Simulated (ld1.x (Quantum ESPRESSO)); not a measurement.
# Cm: generating and testing a PAW potential

Task: generate the file, and judge it by its errors in other configurations, its logarithmic derivatives, its ghosts and its cutoff.

Method: ld1.x (Quantum ESPRESSO) 7.5, PBE, scalar-relativistic.

## Step 1: Starting point

Typed settings, in words:

```json
{"element": "curium (Cm, Z = 96)", "type": "PAW", "frozen core": "[Xe] 4f14 5d10", "valence charge": "18", "reference configuration": "5f7 6s2 6p6 6d1 7s2 7p0", "partial waves": "6s (bound): rcut 1.95, rcutus 2.65 bohr; 7s (bound): rcut 1.95, rcutus 2.65 bohr; 6p (bound): rcut 2.20, rcutus 2.35 bohr; 7p (bound, empty): rcut 2.20, rcutus 2.35 bohr; 6d (bound): rcut 3.90, rcutus 4.40 bohr; 6d channel at 4.65 Ry: rcut 3.90, rcutus 4.40 bohr; 5f (bound): rcut 1.30, rcutus 1.50 bohr; 5f channel at 0.05 Ry: rcut 1.30, rcutus 1.50 bohr", "local potential": "all-electron potential smoothed inside 2.55 bohr (lloc = -1)", "core correction": "Bessel-smoothed model core inside 0.80 bohr", "augmentation charge": "BESSEL, radius 1.00 bohr"}
```

The outer shells as boxes (Hund's rule for the drawing; the calculation is spin-unpolarised):

```
[Xe] core
4f [↑↓][↑↓][↑↓][↑↓][↑↓][↑↓][↑↓]
5d [↑↓][↑↓][↑↓][↑↓][↑↓]
5f [↑ ][↑ ][↑ ][↑ ][↑ ][↑ ][↑ ]
6s [↑↓]
6p [↑↓][↑↓][↑↓]
6d [↑ ][  ][  ][  ][  ]
7s [↑↓]
7p [  ][  ][  ]
```

An earlier all-electron run gives the scale for the radii.

All-electron outer shells of the reference configuration (PBE, scalar-relativistic, ld1.x):

| shell | level (eV) | outermost node (bohr) | outermost maximum (bohr) |
| --- | --- | --- | --- |
| 5p | -247.49 | 0.38 | 0.65 |
| 5d | -121.04 | 0.40 | 0.73 |
| 6s | -56.05 | 0.72 | 1.23 |
| 6p | -25.95 | 0.82 | 1.49 |
| 5f | -6.80 | 0.40 | 0.91 |
| 7s | -4.53 | 1.60 | 3.23 |
| 6d | -2.01 | 0.98 | 2.25 |
| 7p | -1.11 | 2.06 | 4.82 |

## Step 2: The generation run

The input, Cm.in:

```
 &input
   title='Cm', zed=96., rel=1, dft='PBE', iswitch=3,
   config='[Rn] 5f7 6d1 7s2 7p0',
   nld=4, rlderiv=4.75, eminld=-6.0, emaxld=5.0, deld=0.02
 /
 &inputp
   pseudotype=3, lpaw=.true., tm=.true., lloc=-1, rcloc=2.55,
   nlcc=.true., new_core_ps=.true., rcore=0.80,
   which_augfun='BESSEL', rmatch_augfun=1.00,
   file_pseudopw='Cm.UPF', file_wfcaegen='ae.wfc', file_wfcncgen='nc.wfc', file_beta='beta', file_chi='chi', file_wfcusgen='us.wfc'
 /
8
6S  1  0   2.00   0.00  1.95  2.65  0.0
7S  2  0   2.00   0.00  1.95  2.65  0.0
6P  2  1   6.00   0.00  2.20  2.35  0.0
7P  3  1   0.00   0.00  2.20  2.35  0.0
6D  3  2   1.00   0.00  3.90  4.40  0.0
6D  3  2   0.00   4.65  3.90  4.40  0.0
5F  4  3   7.00   0.00  1.30  1.50  0.0
5F  4  3   0.00   0.05  1.30  1.50  0.0
 &test
   configts(1)='5f7 6s2 6p6 6d1 7s2 7p0'
 /
```

Launch:

```sh
$ ld1.x < Cm.in > Cm.out
```

Output in Cm.out (without the banner and most projector matrices):

```text
     Program LD1 v.7.5
     --------------------------- All-electron run ----------------------------

     Cm
     scalar relativistic calculation

     atomic number is 96.00
     dft =PBE   lsd =0 sic =0 latt =0  beta=0.20 tr2=1.0E-14
     Exchange-correlation= PBE
                           (   1   4   3   4   0   0   0)
     mesh =1295 r(mesh) = 100.54967 a.u. xmin = -7.00 dx = 0.01250
     1 Ry =  13.60569312 eV, c = 137.03599908

     n l     nl                  e(Ry)          e(Ha)          e(eV)
     1 0     1S 1( 2.00)     -9480.2851     -4740.1425   -128985.8495
     2 0     2S 1( 2.00)     -1802.1916      -901.0958    -24520.0662
     2 1     2P 1( 6.00)     -1471.7735      -735.8868    -20024.4991
     3 0     3S 1( 2.00)      -461.4382      -230.7191     -6278.1860
     3 1     3P 1( 6.00)      -370.7350      -185.3675     -5044.1065
     4 0     4S 1( 2.00)      -120.7101       -60.3550     -1642.3446
     4 1     4P 1( 6.00)       -91.1636       -45.5818     -1240.3438
     3 2     3D 1(10.00)      -297.6655      -148.8328     -4049.9459
     5 0     5S 1( 2.00)       -27.5122       -13.7561      -374.3226
     5 1     5P 1( 6.00)       -18.1903        -9.0951      -247.4914
     4 2     4D 1(10.00)       -63.3729       -31.6865      -862.2323
     6 0     6S 1( 2.00)        -4.1198        -2.0599       -56.0523
     5 2     5D 1(10.00)        -8.8965        -4.4482      -121.0430
     4 3     4F 1(14.00)       -34.5674       -17.2837      -470.3137
     6 1     6P 1( 6.00)        -1.9073        -0.9536       -25.9496
     5 3     5F 1( 7.00)        -0.4998        -0.2499        -6.7995
     6 2     6D 1( 1.00)        -0.1475        -0.0737        -2.0065
     7 0     7S 1( 2.00)        -0.3327        -0.1663        -4.5265
     7 1     7P 1( 0.00)        -0.0818        -0.0409        -1.1125

     final scf error:  4.9E-15 reached in  34 iterations

     Etot =  -62451.317556 Ry,  -31225.658778 Ha, -849693.461798 eV

     Ekin =   75031.873197 Ry,   37515.936599 Ha, 1020860.641167 eV
     Encl = -159527.234796 Ry,  -79763.617398 Ha,-2170478.601395 eV
     Eh   =   23064.046772 Ry,   11532.023386 Ha,  313802.342558 eV
     Exc  =   -1020.002730 Ry,    -510.001365 Ha,  -13877.844128 eV

     normalization and overlap integrals

     s(1S/1S) =  1.000000  <r> =   0.0128  <r2> =    0.0002  r(max) =   0.0075
     s(2S/2S) =  1.000000  <r> =   0.0536  <r2> =    0.0034  r(max) =   0.0450
     s(2P/2P) =  1.000000  <r> =   0.0506  <r2> =    0.0031  r(max) =   0.0392
     s(3S/3S) =  1.000000  <r> =   0.1385  <r2> =    0.0220  r(max) =   0.1285
     s(3P/3P) =  1.000000  <r> =   0.1439  <r2> =    0.0240  r(max) =   0.1318
     s(4S/4S) =  1.000000  <r> =   0.2986  <r2> =    0.1006  r(max) =   0.2860
     s(4P/4P) =  1.000000  <r> =   0.3237  <r2> =    0.1189  r(max) =   0.3082
     s(3D/3D) =  1.000000  <r> =   0.1312  <r2> =    0.0201  r(max) =   0.1079
     s(5S/5S) =  1.000000  <r> =   0.6128  <r2> =    0.4196  r(max) =   0.5831
     s(5P/5P) =  1.000000  <r> =   0.6923  <r2> =    0.5377  r(max) =   0.6526
     s(4D/4D) =  1.000000  <r> =   0.3351  <r2> =    0.1291  r(max) =   0.3082
     s(6S/6S) =  1.000000  <r> =   1.3433  <r2> =    2.0162  r(max) =   1.2345
     s(5D/5D) =  1.000000  <r> =   0.8043  <r2> =    0.7343  r(max) =   0.7303
     s(4F/4F) =  1.000000  <r> =   0.3275  <r2> =    0.1250  r(max) =   0.2653
     s(6P/6P) =  1.000000  <r> =   1.6819  <r2> =    3.1899  r(max) =   1.4891
     s(5F/5F) =  1.000000  <r> =   1.2305  <r2> =    1.8751  r(max) =   0.9145
     s(6D/6D) =  1.000000  <r> =   3.2064  <r2> =   12.6184  r(max) =   2.2494
     s(7S/7S) =  1.000000  <r> =   3.8264  <r2> =   16.6147  r(max) =   3.2322
     s(7P/7P) =  1.000000  <r> =   5.9891  <r2> =   41.5126  r(max) =   4.8218

     ------------------------ End of All-electron run ------------------------

     --------------------- Generating PAW atomic setup --------------------

      Generating local potential from pseudized AE potential:
      Matching radius rcloc =   2.5500

      Local pseudo, rcloc= 2.549 Estimated cut-off energy=     3.88 Ry

      Computing core charge for nlcc:

       r > 0.81 : true rho core
      Core charge pseudized with two Bessel functions
      Integrated core pseudo-charge :  29.97
      Wfc-us  6S rcutus= 2.680  Estimated cut-off energy=     8.22 Ry
      Wfc-us  7S rcutus= 2.680  Estimated cut-off energy=    16.63 Ry
      Wfc-us  6P rcutus= 2.365  Estimated cut-off energy=    15.05 Ry
      Wfc-us  7P rcutus= 2.365  Estimated cut-off energy=    26.38 Ry
      Wfc-us  6D rcutus= 4.418  Estimated cut-off energy=     6.00 Ry
      Wfc-us  6D rcutus= 4.418  Estimated cut-off energy=     6.98 Ry
      Wfc-us  5F rcutus= 1.508  Estimated cut-off energy=    69.65 Ry
      Wfc-us  5F rcutus= 1.508  Estimated cut-off energy=    72.97 Ry

     Required augmentation: BESSEL   radius:    1.000000
     Suggested rho cutoff for augmentation: 151.34 Ry

     Estimated PAW energy =-1181.139252 Ryd

     The PAW screened D coefficients
    -0.13729     2.55657     0.00000     0.00000     0.00000     0.00000
     0.00000     0.00000
     2.55657     2.17439     0.00000     0.00000     0.00000     0.00000
     0.00000     0.00000
     0.00000     0.00000     0.39157     0.23911     0.00000     0.00000
     0.00000     0.00000
     0.00000     0.00000     0.23911     0.05617     0.00000     0.00000
     0.00000     0.00000
     0.00000     0.00000     0.00000     0.00000    -0.10581    -0.19000
     0.00000     0.00000
     0.00000     0.00000     0.00000     0.00000    -0.19000     0.19655
     0.00000     0.00000
     0.00000     0.00000     0.00000     0.00000     0.00000     0.00000
    -4.75362    -2.71194
     0.00000     0.00000     0.00000     0.00000     0.00000     0.00000
    -2.71194    -1.55172

     The PAW descreened D coefficients (US)
     1.17052    -1.58920     0.00000     0.00000     0.00000     0.00000
     0.00000     0.00000
    -1.58920    -2.52444     0.00000     0.00000     0.00000     0.00000
     0.00000     0.00000
     0.00000     0.00000    -0.86255    -0.58413     0.00000     0.00000
     0.00000     0.00000
     0.00000     0.00000    -0.58413    -0.29512     0.00000     0.00000
     0.00000     0.00000
     0.00000     0.00000     0.00000     0.00000     4.64965     6.63111
     0.00000     0.00000
     0.00000     0.00000     0.00000     0.00000     6.63111   -16.35559
     0.00000     0.00000
     0.00000     0.00000     0.00000     0.00000     0.00000     0.00000
    -2.28834    -1.20449
     0.00000     0.00000     0.00000     0.00000     0.00000     0.00000
    -1.20449    -0.62658

     ------------------- End of pseudopotential generation -------------------

     [... the all-electron block is printed once more ...]


     Computing logarithmic derivative in   4.73235
     Computing logarithmic derivative in   4.73235
     Computing the partial wave expansion
     R is outside the sphere for l=    0 j= 0.00
     R is outside the sphere for l=    0 j= 0.00
     R is outside the sphere for l=    1 j= 0.00
     R is outside the sphere for l=    1 j= 0.00
     R is outside the sphere for l=    2 j= 0.00
     R is outside the sphere for l=    2 j= 0.00
     R is outside the sphere for l=    3 j= 0.00
     R is outside the sphere for l=    3 j= 0.00

     ---------------------- Testing the pseudopotential ----------------------

     Cm
     scalar relativistic calculation

     atomic number is 96.00   valence charge is 18.00
     dft = SLA  PW   PBX  PBC   lsd =0 sic =0 latt =0  beta=0.20 tr2=1.0E-14
     mesh =1295 r(mesh) = 100.54967 xmin = -7.00 dx = 0.01250

     n l     nl             e AE (Ry)        e PS (Ry)    De AE-PS (Ry)
     4 3     5F   1( 7.00)       -0.49976       -0.49982        0.00006
     1 0     6S   1( 2.00)       -4.11977       -4.11979        0.00002
     2 1     6P   1( 6.00)       -1.90726       -1.90727        0.00001
     3 2     6D   1( 1.00)       -0.14747       -0.14749        0.00001
     2 0     7S   1( 2.00)       -0.33269       -0.33268       -0.00001
     3 1     7P   1( 0.00)       -0.08176       -0.08177        0.00000

     eps = 4.0E-15  iter = 23

     Etot =  -62451.317556 Ry,  -31225.658778 Ha, -849693.461798 eV
     Etotps = -1181.139253 Ry,    -590.569627 Ha,  -16070.218218 eV

     Ekin =     391.761737 Ry,     195.880869 Ha,    5330.189972 eV
     Encl =    -726.529563 Ry,    -363.264781 Ha,   -9884.938277 eV
     Ehrt =     173.630849 Ry,      86.815424 Ha,    2362.368045 eV
     Ecxc =   -1020.002277 Ry,    -510.001138 Ha,  -13877.837959 eV
     (Ecc =     -99.230675 Ry,     -49.615337 Ha,   -1350.102106 eV)

     ---------------------- End of pseudopotential test ----------------------
```

It took 1.6 s on 1 thread of Neoverse-V2, shared host. (Generation and the later configuration tests together.)

Partial waves on a coarse radial grid (AE all-electron, PS pseudo):

| r (bohr) | 6d AE | 6d PS |
| --- | --- | --- |
| 0.220 | 0.1491 | 0.0008 |
| 0.440 | -0.0936 | 0.0062 |
| 0.660 | -0.2540 | 0.0201 |
| 0.880 | -0.1030 | 0.0452 |
| 1.100 | 0.1266 | 0.0824 |
| 1.320 | 0.3211 | 0.1310 |
| 1.540 | 0.4557 | 0.1884 |
| 1.760 | 0.5369 | 0.2506 |
| 1.980 | 0.5783 | 0.3129 |
| 2.200 | 0.5922 | 0.3705 |
| 2.420 | 0.5884 | 0.4191 |
| 2.640 | 0.5735 | 0.4553 |
| 2.860 | 0.5520 | 0.4773 |
| 3.080 | 0.5267 | 0.4850 |
| 3.300 | 0.4996 | 0.4798 |
| 3.520 | 0.4715 | 0.4643 |
| 3.740 | 0.4432 | 0.4416 |
| 3.960 | 0.4152 | 0.4152 |
| 4.180 | 0.3878 | 0.3879 |
| 4.400 | 0.3612 | 0.3612 |
| 4.620 | 0.3356 | 0.3356 |
| 4.840 | 0.3112 | 0.3112 |
| 5.060 | 0.2881 | 0.2881 |
| 5.280 | 0.2663 | 0.2663 |
| 5.500 | 0.2460 | 0.2460 |
| 5.720 | 0.2270 | 0.2270 |

## Step 3: Transferability test

The input, Cm.test.in:

```
 &input
   title='Cm', zed=96., rel=1, dft='PBE', iswitch=2,
   config='[Rn] 5f7 6d1 7s2 7p0'
 /
 &test
   file_pseudo='Cm.UPF', nconf=8,
   configts(1)='5f7 6s2 6p6 6d1 7s2 7p0',
   configts(2)='5f7 6s2 6p6 6d1 7s1 7p0',
   configts(3)='5f7 6s2 6p6 6d1 7s0 7p0',
   configts(4)='5f7 6s2 6p6 6d0 7s0 7p0',
   configts(5)='5f7 6s2 6p6 6d1 7s0 7p1',
   configts(6)='5f8 6s2 6p6 6d0 7s1 7p0',
   configts(7)='5f7 6s2 6p6 6d2 7s0 7p0',
   configts(8)='5f6 6s2 6p6 6d1 7s2 7p0'
 /
```

Launch:

```sh
$ ld1.x < Cm.test.in > Cm.test.out
```

Cm.test.out, the pseudopotential blocks:

```text
     ---------------------- Testing the pseudopotential ----------------------

     Cm
     scalar relativistic calculation

     atomic number is 96.00   valence charge is 18.00
     dft =SLA  PW   PBX  PBC   lsd =0 sic =0 latt =0  beta=0.20 tr2=1.0E-14
     mesh =1295 r(mesh) = 100.54967 xmin = -7.00 dx = 0.01250

     n l     nl             e AE (Ry)        e PS (Ry)    De AE-PS (Ry)
     4 3     5F   1( 7.00)       -0.49976       -0.49982        0.00006
     1 0     6S   1( 2.00)       -4.11977       -4.11979        0.00002
     2 1     6P   1( 6.00)       -1.90726       -1.90727        0.00001
     3 2     6D   1( 1.00)       -0.14747       -0.14749        0.00001
     2 0     7S   1( 2.00)       -0.33269       -0.33268       -0.00001
     3 1     7P   1( 0.00)       -0.08176       -0.08177        0.00000

     eps = 7.6E-15  iter = 23

     Etot =  -62451.317564 Ry,  -31225.658782 Ha, -849693.461907 eV
     Etotps = -1181.139249 Ry,    -590.569625 Ha,  -16070.218159 eV

     Ekin =     391.761732 Ry,     195.880866 Ha,    5330.189907 eV
     Encl =    -726.529553 Ry,    -363.264776 Ha,   -9884.938141 eV
     Ehrt =     173.630848 Ry,      86.815424 Ha,    2362.368030 eV
     Ecxc =   -1020.002276 Ry,    -510.001138 Ha,  -13877.837954 eV
     (Ecc =     -99.230675 Ry,     -49.615337 Ha,   -1350.102106 eV)

     ---------------------- End of pseudopotential test ----------------------
```

7 tests gave no usable energy difference (5f7 6s2 6p6 6d1 7s1 7p0; 5f7 6s2 6p6 6d1 7s0 7p0; 5f7 6s2 6p6 6d0 7s0 7p0; 5f7 6s2 6p6 6d1 7s0 7p1; others); the test run stopped with "negative rho".

## Step 4: Scattering by logarithmic derivatives

Taken from the files of the generation run. The phase is arctan(r·u′/u) with u = r·R, unwrapped, with energies in Ry. A pole is an energy at which the radial function vanishes at the test radius. The pseudo phase is shifted by a multiple of π to meet the all-electron one at the reference energy. Levels narrower than the energy grid can be missing from the poles. Left out: p, where the overlap operator is not positive , so their phases aren't trusted. The last column is the largest difference on the grid between −1 and +1 Ry.

| channel | radius (bohr) | reference (Ry) | poles AE | poles PS | window around the reference with phases within 0.05 rad (Ry) | largest difference near zero (rad) |
| --- | --- | --- | --- | --- | --- | --- |
| s | 4.73 | -0.33 | -4.11, -0.03, 2.46 | -4.11, -0.03, 2.50 | below 3.8 | 0.005 |
| d | 4.73 | -0.15 | -0.02, 1.84, 4.98 | -0.43, 0.22, 4.96 | -0.2 to -0.1 | 2.491 |
| f | 4.73 | -0.50 | -0.49, 1.38, 3.73 | -0.49, 1.38, 3.75 | the whole range | 0.000 |

Phases (rad) along the scan:

| E (Ry) | d AE | d PS | s AE | s PS |
| --- | --- | --- | --- | --- |
| -6.00 | 1.484 | 4.625 | 1.482 | 1.482 |
| -5.48 | 1.480 | 4.621 | 1.477 | 1.477 |
| -4.96 | 1.475 | 4.616 | 1.472 | 1.472 |
| -4.44 | 1.470 | 4.610 | 1.466 | 1.466 |
| -3.92 | 1.463 | 4.603 | -1.683 | -1.683 |
| -3.40 | 1.455 | 4.594 | -1.692 | -1.692 |
| -2.88 | 1.445 | 4.582 | -1.704 | -1.704 |
| -2.36 | 1.431 | 4.564 | -1.721 | -1.721 |
| -1.84 | 1.412 | 4.534 | -1.747 | -1.747 |
| -1.32 | 1.381 | 4.465 | -1.795 | -1.795 |
| -0.80 | 1.317 | 3.808 | -1.943 | -1.943 |
| -0.28 | 0.818 | 1.300 | -4.370 | -4.370 |
| 0.24 | -1.812 | -1.576 | -4.839 | -4.839 |
| 0.76 | -3.193 | -1.659 | -5.167 | -5.162 |
| 1.28 | -4.546 | -1.719 | -7.333 | -7.315 |
| 1.80 | -4.705 | -1.805 | -7.737 | -7.732 |
| 2.32 | -4.800 | -2.023 | -7.836 | -7.832 |
| 2.84 | -4.974 | -3.380 | -7.899 | -7.893 |
| 3.36 | -6.986 | -4.408 | -7.975 | -7.961 |
| 3.88 | -7.698 | -4.585 | -8.192 | -8.112 |
| 4.40 | -7.799 | -4.659 | -10.405 | -9.752 |
| 4.92 | -7.849 | -4.709 | -10.848 | -10.792 |

## Step 5: Cutoff and ghost test in a Bessel basis

This step uses the generator's waves and projectors in a separate script. Basis: spherical Bessel functions vanishing at 20 bohr, q² up to the cutoff; potential fixed at the reference.

No cutoffs are read. The overlap operator is not positive in p (lowest eigenvalue -0.357), so the test is not defined there. Ghost test: ghost state, bound below the all-electron valence or empty levels of the same l: d at -8.0 eV (p not tested).

## Step 6: What came out

| quantity | value |
| --- | --- |
| cutoffs | not determined |
| bound ghosts | d at -7.96 eV |
| configuration tests | no usable energy difference |
| largest phase difference near zero energy, channels read | 2.491 rad |
| lowest eigenvalue of the overlap (Bessel basis) | -0.357 (p) |

In words: It has a bound ghost (d), a state that the atom doesn't have, and that rules the file out. The overlap operator is not positive definite in p, so a plane-wave run would break down once the basis is large enough. The test run broke off, so later configurations gave nothing; no test gave an energy difference. No cutoffs are read. Of the channels read, d scatters worst near zero energy, by up to 2.49 rad. The pseudo curves have a pole with no partner nearby in the atom's: d at -0.43 Ry. All of this concerns the isolated atom, not yet a solid.
